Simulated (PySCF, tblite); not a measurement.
# CH5BO2: bond homolysis, EPR parameters, part 4 of 4

tblite 0.8.0 and PySCF 2.14.0. Atoms count from 0.

### Step 26. Single point (CH₅BO₂): BHandHLYP/cc-pVDZ

Geometry: PBE0-D3(BJ)/def2-SVP.

What the job is given:

```
{"job": {"kind": "sp", "xc": "BHandHLYP", "basis": "cc-pVDZ", "grid": 2, "scf": {"conv": 1e-10, "max_cycle": 100}}, "charge": 0, "multiplicity": 1}
C     -0.945237    -0.001815     0.011255
B      0.640384     0.015294    -0.032225
O      1.372805    -1.114585    -0.236098
O      1.372508     1.146016     0.163730
H     -1.400693     0.985695    -0.160745
H     -1.376080    -0.697702    -0.726293
H     -1.283320    -0.344309     1.004678
H      0.823778    -1.889934    -0.371361
H      0.821792     1.919461     0.302212
```

What it wrote:

```text
final grid: 71696 points
cycle   1  E = -216.3048942991  dE =  4.772e-01  |g| = 7.948e-01  |ddm| = 5.391e+00
cycle   2  E = -216.2997679565  dE =  5.126e-03  |g| = 8.439e-01  |ddm| = 2.036e+00
cycle   3  E = -216.4276333387  dE = -1.279e-01  |g| = 5.286e-02  |ddm| = 1.004e+00
cycle   4  E = -216.4281885040  dE = -5.552e-04  |g| = 2.122e-02  |ddm| = 1.173e-01
cycle   5  E = -216.4283067731  dE = -1.183e-04  |g| = 3.210e-03  |ddm| = 4.426e-02
cycle   6  E = -216.4283092630  dE = -2.490e-06  |g| = 4.593e-04  |ddm| = 5.701e-03
cycle   7  E = -216.4283093188  dE = -5.581e-08  |g| = 1.795e-04  |ddm| = 1.325e-03
cycle   8  E = -216.4283093256  dE = -6.838e-09  |g| = 6.431e-05  |ddm| = 3.485e-04
cycle   9  E = -216.4283093264  dE = -7.626e-10  |g| = 1.712e-05  |ddm| = 9.717e-05
cycle  10  E = -216.4283093264  dE = -6.798e-11  |g| = 2.187e-06  |ddm| = 3.468e-05
converged SCF energy = -216.4283093264
```

Wall time 2.2 s (1 thread of Arm Neoverse V1, shared host).

### Step 27. Single point (CH4BO radical): BHandHLYP/cc-pVDZ

Geometry: PBE0-D3(BJ)/def2-SVP.

What the job is given:

```
{"job": {"kind": "sp", "xc": "BHandHLYP", "basis": "cc-pVDZ", "grid": 2, "scf": {"conv": 1e-10, "max_cycle": 100}}, "charge": 0, "multiplicity": 2}
C     -0.967366     0.009428    -0.007102
B      0.584869     0.034989     0.190509
O      1.384440     1.099939     0.271516
H     -1.402982     0.999693    -0.240247
H     -1.252713    -0.698112    -0.800844
H     -1.437112    -0.364319     0.918586
H      0.928804     1.952034     0.176440
```

What it wrote:

```text
final grid: 55112 points
cycle   1  E = -140.4244464050  dE =  2.675e-01  |g| = 3.997e-01  |ddm| = 3.332e+00
cycle   2  E = -140.4205666198  dE =  3.880e-03  |g| = 4.471e-01  |ddm| = 1.058e+00
cycle   3  E = -140.4943340646  dE = -7.377e-02  |g| = 4.000e-02  |ddm| = 5.280e-01
cycle   4  E = -140.4953339686  dE = -9.999e-04  |g| = 1.685e-02  |ddm| = 9.949e-02
cycle   5  E = -140.4955619533  dE = -2.280e-04  |g| = 4.295e-03  |ddm| = 4.749e-02
cycle   6  E = -140.4955872787  dE = -2.533e-05  |g| = 1.507e-03  |ddm| = 1.646e-02
cycle   7  E = -140.4955912607  dE = -3.982e-06  |g| = 4.191e-04  |ddm| = 8.632e-03
cycle   8  E = -140.4955915131  dE = -2.524e-07  |g| = 1.483e-04  |ddm| = 1.799e-03
cycle   9  E = -140.4955915438  dE = -3.068e-08  |g| = 4.242e-05  |ddm| = 5.592e-04
cycle  10  E = -140.4955915475  dE = -3.759e-09  |g| = 1.556e-05  |ddm| = 1.975e-04
cycle  11  E = -140.4955915480  dE = -4.793e-10  |g| = 5.885e-06  |ddm| = 6.511e-05
cycle  12  E = -140.4955915481  dE = -6.014e-11  |g| = 3.920e-06  |ddm| = 2.600e-05
converged SCF energy = -140.4955915481
```

Run time: 2.4 s. Hardware: 1 thread of Arm Neoverse V1, shared host.

### Step 28. Single point (HO radical): BHandHLYP/cc-pVDZ

Geometry: PBE0-D3(BJ)/def2-SVP.

What the job is given:

```
{"job": {"kind": "sp", "xc": "BHandHLYP", "basis": "cc-pVDZ", "grid": 2, "scf": {"conv": 1e-10, "max_cycle": 100}}, "charge": 0, "multiplicity": 2}
O      1.396694    -1.120153    -0.240817
H      0.805308    -1.881792    -0.394930
```

What it wrote:

```text
final grid: 16584 points
cycle   1  E = -75.6857278883  dE = -1.926e-01  |g| = 2.038e-01  |ddm| = 1.575e+00
cycle   2  E = -75.6969466607  dE = -1.122e-02  |g| = 1.312e-01  |ddm| = 5.240e-01
cycle   3  E = -75.7033210321  dE = -6.374e-03  |g| = 1.838e-02  |ddm| = 2.072e-01
cycle   4  E = -75.7034825987  dE = -1.616e-04  |g| = 4.058e-03  |ddm| = 3.176e-02
cycle   5  E = -75.7034964939  dE = -1.390e-05  |g| = 1.195e-03  |ddm| = 1.047e-02
cycle   6  E = -75.7034986719  dE = -2.178e-06  |g| = 3.026e-04  |ddm| = 4.934e-03
cycle   7  E = -75.7034988537  dE = -1.818e-07  |g| = 5.576e-05  |ddm| = 1.514e-03
cycle   8  E = -75.7034988595  dE = -5.721e-09  |g| = 7.451e-06  |ddm| = 2.939e-04
cycle   9  E = -75.7034988595  dE = -6.902e-11  |g| = 1.142e-06  |ddm| = 3.035e-05
converged SCF energy = -75.7034988595
```

Run time: 0.25 s. Hardware: 1 thread of Arm Neoverse V1, shared host.

### Step 29. Single point (CH₄BO₂ radical, CB([O])O): BHandHLYP/cc-pVDZ

Geometry: PBE0-D3(BJ)/def2-SVP.

What the job is given:

```
{"job": {"kind": "sp", "xc": "BHandHLYP", "basis": "cc-pVDZ", "grid": 2, "scf": {"conv": 1e-10, "max_cycle": 100}}, "charge": 0, "multiplicity": 2}
C     -0.912019     0.086161    -0.270890
B      0.620639    -0.038777     0.143191
O      1.171872    -1.223980    -0.147361
O      1.345736     0.945670     0.739510
H     -1.023008     0.923354    -0.979568
H     -1.316841    -0.819991    -0.739787
H     -1.508465     0.309252     0.628887
H      0.831605     1.743982     0.885678
```

What it wrote:

```text
final grid: 66320 points
cycle   1  E = -215.5207697341  dE =  4.959e-01  |g| = 6.285e-01  |ddm| = 3.637e+00
cycle   2  E = -215.3339238464  dE =  1.868e-01  |g| = 9.838e-01  |ddm| = 1.917e+00
cycle   3  E = -215.7373037512  dE = -4.034e-01  |g| = 1.118e-01  |ddm| = 1.143e+00
cycle   4  E = -215.7468678896  dE = -9.564e-03  |g| = 1.004e-01  |ddm| = 2.670e-01
cycle   5  E = -215.7535394095  dE = -6.672e-03  |g| = 2.936e-02  |ddm| = 1.613e-01
cycle   6  E = -215.7556201180  dE = -2.081e-03  |g| = 1.219e-02  |ddm| = 1.270e-01
cycle   7  E = -215.7560591646  dE = -4.390e-04  |g| = 7.145e-03  |ddm| = 5.512e-02
cycle   8  E = -215.7562428394  dE = -1.837e-04  |g| = 4.334e-03  |ddm| = 3.667e-02
cycle   9  E = -215.7563165337  dE = -7.369e-05  |g| = 2.206e-03  |ddm| = 2.625e-02
cycle  10  E = -215.7563369126  dE = -2.038e-05  |g| = 9.609e-04  |ddm| = 1.824e-02
cycle  11  E = -215.7563383220  dE = -1.409e-06  |g| = 4.002e-04  |ddm| = 3.962e-03
cycle  12  E = -215.7563385682  dE = -2.462e-07  |g| = 7.290e-05  |ddm| = 2.115e-03
cycle  13  E = -215.7563385735  dE = -5.303e-09  |g| = 3.147e-05  |ddm| = 2.040e-04
cycle  14  E = -215.7563385748  dE = -1.287e-09  |g| = 1.320e-05  |ddm| = 1.060e-04
cycle  15  E = -215.7563385752  dE = -4.339e-10  |g| = 7.750e-06  |ddm| = 4.837e-05
cycle  16  E = -215.7563385754  dE = -2.393e-10  |g| = 5.404e-06  |ddm| = 3.337e-05
cycle  17  E = -215.7563385756  dE = -1.825e-10  |g| = 4.563e-06  |ddm| = 2.912e-05
cycle  18  E = -215.7563385758  dE = -1.740e-10  |g| = 3.583e-06  |ddm| = 3.424e-05
cycle  19  E = -215.7563385760  dE = -2.156e-10  |g| = 1.580e-06  |ddm| = 7.085e-05
cycle  20  E = -215.7563385761  dE = -3.467e-11  |g| = 7.471e-07  |ddm| = 3.100e-05
converged SCF energy = -215.7563385761
```

It took 5.9 s on 1 thread of Arm Neoverse V1, shared host.

### Step 30. Single point (H radical): BHandHLYP/cc-pVDZ

Geometry: atom.

What the job is given:

```
{"job": {"kind": "sp", "xc": "BHandHLYP", "basis": "cc-pVDZ", "grid": 2, "scf": {"conv": 1e-10, "max_cycle": 100}}, "charge": 0, "multiplicity": 2}
H      0.000000     0.000000     0.000000
```

What it wrote:

```text
final grid: 5376 points
cycle   1  E = -0.4929326249  dE = -9.774e-02  |g| = 5.880e-02  |ddm| = 7.656e-01
cycle   2  E = -0.4977045043  dE = -4.772e-03  |g| = 1.093e-02  |ddm| = 3.180e-01
cycle   3  E = -0.4978736860  dE = -1.692e-04  |g| = 3.666e-05  |ddm| = 8.121e-02
cycle   4  E = -0.4978736876  dE = -1.616e-09  |g| = 1.424e-05  |ddm| = 1.695e-04
cycle   5  E = -0.4978736878  dE = -1.767e-10  |g| = 8.833e-06  |ddm| = 4.087e-05
cycle   6  E = -0.4978736878  dE = -5.247e-11  |g| = 6.400e-06  |ddm| = 1.838e-05
converged SCF energy = -0.4978736878
```

Wall time 0.05 s (1 thread of Arm Neoverse V1, shared host).

### Step 31. Single point (CH₃ radical): BHandHLYP/cc-pVDZ

Geometry: PBE0-D3(BJ)/def2-SVP.

What the job is given:

```
{"job": {"kind": "sp", "xc": "BHandHLYP", "basis": "cc-pVDZ", "grid": 2, "scf": {"conv": 1e-10, "max_cycle": 100}}, "charge": 0, "multiplicity": 2}
C     -1.246071    -0.012056     0.020790
H     -1.304343     1.052976    -0.205656
H     -1.256273    -0.742825    -0.788456
H     -1.177596    -0.346329     1.056438
```

What it wrote:

```text
final grid: 27328 points
cycle   1  E = -39.8065988380  dE = -2.039e-01  |g| = 7.871e-02  |ddm| = 2.153e+00
cycle   2  E = -39.8108892080  dE = -4.290e-03  |g| = 2.563e-02  |ddm| = 2.174e-01
cycle   3  E = -39.8113183435  dE = -4.291e-04  |g| = 1.367e-02  |ddm| = 7.619e-02
cycle   4  E = -39.8114520869  dE = -1.337e-04  |g| = 3.016e-03  |ddm| = 3.201e-02
cycle   5  E = -39.8114684655  dE = -1.638e-05  |g| = 4.895e-04  |ddm| = 1.531e-02
cycle   6  E = -39.8114689245  dE = -4.591e-07  |g| = 7.819e-05  |ddm| = 2.226e-03
cycle   7  E = -39.8114689347  dE = -1.014e-08  |g| = 5.449e-06  |ddm| = 3.720e-04
cycle   8  E = -39.8114689347  dE = -4.263e-11  |g| = 4.663e-07  |ddm| = 2.857e-05
converged SCF energy = -39.8114689347
```

Wall time 0.43 s (1 thread of Arm Neoverse V1, shared host).

### Step 32. Single point (BH₂O₂ radical): BHandHLYP/cc-pVDZ

Geometry: PBE0-D3(BJ)/def2-SVP.

What the job is given:

```
{"job": {"kind": "sp", "xc": "BHandHLYP", "basis": "cc-pVDZ", "grid": 2, "scf": {"conv": 1e-10, "max_cycle": 100}}, "charge": 0, "multiplicity": 2}
B      0.796733    -0.188638    -0.075375
O      2.089819    -0.541789    -0.206990
O      0.456162     1.082094     0.212777
H      2.199333    -1.473532    -0.413943
H     -0.494511     1.205111     0.277477
```

What it wrote:

```text
final grid: 44368 points
cycle   1  E = -176.3360522492  dE =  4.386e-01  |g| = 5.356e-01  |ddm| = 3.134e+00
cycle   2  E = -176.3147583136  dE =  2.129e-02  |g| = 6.030e-01  |ddm| = 1.336e+00
cycle   3  E = -176.4492417082  dE = -1.345e-01  |g| = 3.031e-02  |ddm| = 6.915e-01
cycle   4  E = -176.4500138002  dE = -7.721e-04  |g| = 9.140e-03  |ddm| = 8.025e-02
cycle   5  E = -176.4501154904  dE = -1.017e-04  |g| = 2.802e-03  |ddm| = 2.875e-02
cycle   6  E = -176.4501312361  dE = -1.575e-05  |g| = 9.223e-04  |ddm| = 1.530e-02
cycle   7  E = -176.4501324338  dE = -1.198e-06  |g| = 2.669e-04  |ddm| = 4.091e-03
cycle   8  E = -176.4501325336  dE = -9.984e-08  |g| = 7.590e-05  |ddm| = 1.176e-03
cycle   9  E = -176.4501325403  dE = -6.729e-09  |g| = 5.643e-05  |ddm| = 2.809e-04
cycle  10  E = -176.4501325420  dE = -1.663e-09  |g| = 1.381e-05  |ddm| = 9.859e-05
cycle  11  E = -176.4501325422  dE = -2.285e-10  |g| = 2.932e-06  |ddm| = 5.071e-05
cycle  12  E = -176.4501325422  dE = -7.759e-12  |g| = 1.635e-06  |ddm| = 9.757e-06
converged SCF energy = -176.4501325422
```

It took 1.6 s on 1 thread of Arm Neoverse V1, shared host.

### Step 33. Single point (CH4BO2 radical, [CH2]B(O)O): BHandHLYP/cc-pVDZ

Geometry: PBE0-D3(BJ)/def2-SVP.

What the job is given:

```
{"job": {"kind": "sp", "xc": "BHandHLYP", "basis": "cc-pVDZ", "grid": 2, "scf": {"conv": 1e-10, "max_cycle": 100}}, "charge": 0, "multiplicity": 2}
C     -0.859072    -0.233118     0.089457
B      0.684982    -0.063481    -0.030155
O      1.498221    -1.070125    -0.461222
O      1.315156     1.103443     0.288853
H     -1.386308    -1.159001    -0.169448
H     -1.525937     0.564506     0.437841
H      1.011681    -1.869979    -0.672614
H      0.704088     1.781807     0.584722
```

What it wrote:

```text
final grid: 66320 points
cycle   1  E = -215.6432604206  dE =  4.610e-01  |g| = 5.623e-01  |ddm| = 3.694e+00
cycle   2  E = -215.6251964086  dE =  1.806e-02  |g| = 6.256e-01  |ddm| = 1.420e+00
cycle   3  E = -215.7684146857  dE = -1.432e-01  |g| = 3.329e-02  |ddm| = 7.259e-01
cycle   4  E = -215.7690618741  dE = -6.472e-04  |g| = 1.259e-02  |ddm| = 8.050e-02
cycle   5  E = -215.7691727370  dE = -1.109e-04  |g| = 3.229e-03  |ddm| = 3.135e-02
cycle   6  E = -215.7691862991  dE = -1.356e-05  |g| = 1.364e-03  |ddm| = 1.028e-02
cycle   7  E = -215.7691890125  dE = -2.713e-06  |g| = 4.070e-04  |ddm| = 5.627e-03
cycle   8  E = -215.7691891962  dE = -1.837e-07  |g| = 1.297e-04  |ddm| = 1.399e-03
cycle   9  E = -215.7691892190  dE = -2.284e-08  |g| = 3.900e-05  |ddm| = 4.673e-04
cycle  10  E = -215.7691892209  dE = -1.834e-09  |g| = 2.174e-05  |ddm| = 1.403e-04
cycle  11  E = -215.7691892211  dE = -2.227e-10  |g| = 8.779e-06  |ddm| = 4.050e-05
cycle  12  E = -215.7691892211  dE = -3.786e-11  |g| = 3.503e-06  |ddm| = 1.746e-05
converged SCF energy = -215.7691892211
```

Run time: 3.8 s. Hardware: 1 thread of Arm Neoverse V1, shared host.

### Step 34. Bond homolysis: BHandHLYP/cc-pVDZ

This step combines the energies above: geometries from PBE0-D3(BJ)/def2-SVP, zero-point and thermal terms from PBE0-D3(BJ)/def2-SVP.

What the job is given:

```
{"job": {"kind": "bd", "cap": 8, "geom": {"xc": "PBE0", "basis": "def2-SVP", "d3": "d3bj", "grid": 1}, "hess": 1, "level": {"xc": "BHandHLYP", "basis": "cc-pVDZ", "scf": {"conv": 1e-10, "max_cycle": 100}}}, "charge": 0, "multiplicity": 1}
C     -0.945237    -0.001815     0.011255
B      0.640384     0.015294    -0.032225
O      1.372805    -1.114585    -0.236098
O      1.372508     1.146016     0.163730
H     -1.400693     0.985695    -0.160745
H     -1.376080    -0.697702    -0.726293
H     -1.283320    -0.344309     1.004678
H      0.823778    -1.889934    -0.371361
H      0.821792     1.919461     0.302212
```

Output (the driver's rows laid out field by field):

```text
homolysis bond by bond, BHandHLYP/cc-pVDZ // PBE0-D3(BJ)/def2-SVP

row 1
  atoms                   1 2
  elements                B O
  length                  1.3618
  fragments               formula CH4BO, charge 0, multiplicity 2, smiles C[B]O, kept yes, pieces 1, point_group C1, largest_spin B 0.879; formula HO, charge 0, multiplicity 2, smiles [OH], kept yes, pieces 1, point_group Cinfv, largest_spin O 1.03
  electronic              601.81
  zero_kelvin             576.46
  enthalpy                582.63
  free_energy             534.88

row 2
  atoms                   2 7
  elements                O H
  length                  0.9596
  fragments               formula CH4BO2, charge 0, multiplicity 2, smiles CB([O])O, kept yes, pieces 1, point_group Cs, largest_spin O 0.961; formula H, charge 0, multiplicity 2, smiles [H], kept yes, pieces 1
  electronic              457.09
  zero_kelvin             422.45
  enthalpy                428.0
  free_energy             394.02

row 3
  atoms                   0 1
  elements                C B
  length                  1.5863
  fragments               formula CH3, charge 0, multiplicity 2, smiles [CH3], kept yes, pieces 1, point_group D3h, largest_spin C 1.102; formula BH2O2, charge 0, multiplicity 2, smiles O[B]O, kept yes, pieces 1, point_group C2v, largest_spin B 0.871
  electronic              437.69
  zero_kelvin             412.58
  enthalpy                418.8
  free_energy             374.25

row 4
  atoms                   0 4
  elements                C H
  length                  1.101
  fragments               formula CH4BO2, charge 0, multiplicity 2, smiles [CH2]B(O)O, kept yes, pieces 1, point_group C2v, largest_spin C 0.977; formula H, charge 0, multiplicity 2, smiles [H], kept yes, pieces 1
  electronic              423.35
  zero_kelvin             389.01
  enthalpy                394.43
  free_energy             363.12
```

Run time: 17 s. Hardware: 1 thread of Arm Neoverse V1, shared host.

Dissociation energies (kJ/mol, gas phase, 298 K for the thermal columns):

```
 bond         fragments  electronic  enthalpy  free energy
B1–O2      C[B]O + [OH]       601.8     582.6        534.9
O2–H7    CB([O])O + [H]       457.1     428.0        394.0
C0–B1     [CH3] + O[B]O       437.7     418.8        374.2
C0–H4  [CH2]B(O)O + [H]       423.4     394.4        363.1
```

### Step 35. Outcome

The summary covers parts 1 to 4.

| quantity | value |
| --- | --- |
| strongest single infrared mode (GFN2-xTB) | 1236 cm⁻¹, 501 km/mol |
| zero-point energy (GFN2-xTB) | 42.9 kcal/mol |
| point group | C1 |
| rotational constants (main isotopes) | 9.56, 8.28, 4.57 GHz |
| bond enthalpy (ΔH), B1–O2 (M06-2X/def2-TZVP) | 617.2 kJ/mol |
| bond enthalpy (ΔH), O2–H7 (M06-2X/def2-TZVP) | 464.6 kJ/mol |
| bond enthalpy (ΔH), C0–B1 (M06-2X/def2-TZVP) | 425.9 kJ/mol |
| bond enthalpy (ΔH), C0–H4 (M06-2X/def2-TZVP) | 407.8 kJ/mol |
| bond enthalpy (ΔH), B1–O2 (BHandHLYP/cc-pVDZ) | 582.6 kJ/mol |
| bond enthalpy (ΔH), O2–H7 (BHandHLYP/cc-pVDZ) | 428.0 kJ/mol |

The lowest mode is slightly imaginary (16i cm⁻¹), a soft motion within the noise of the Hessian, so the minimum is not strictly shown. The strongest single mode, at 1236 cm⁻¹, moves mainly B1. GFN2-xTB is a fitted tight-binding method: band positions and strengths are rough. Its intensities can rank the bands wrongly. Over 5 steps the energy fell by 0.031 eV; of the close pairs, C0–B1 changed most, 1.607 to 1.586 Å (PBE0/def2-SVP). At M06-2X/def2-TZVP the bond enthalpy (ΔH) runs from 407.8 kJ/mol (C0–H4) to 617.2 kJ/mol (B1–O2). At BHandHLYP/cc-pVDZ the bond enthalpy (ΔH) runs from 394.4 kJ/mol (C0–H4) to 582.6 kJ/mol (B1–O2).
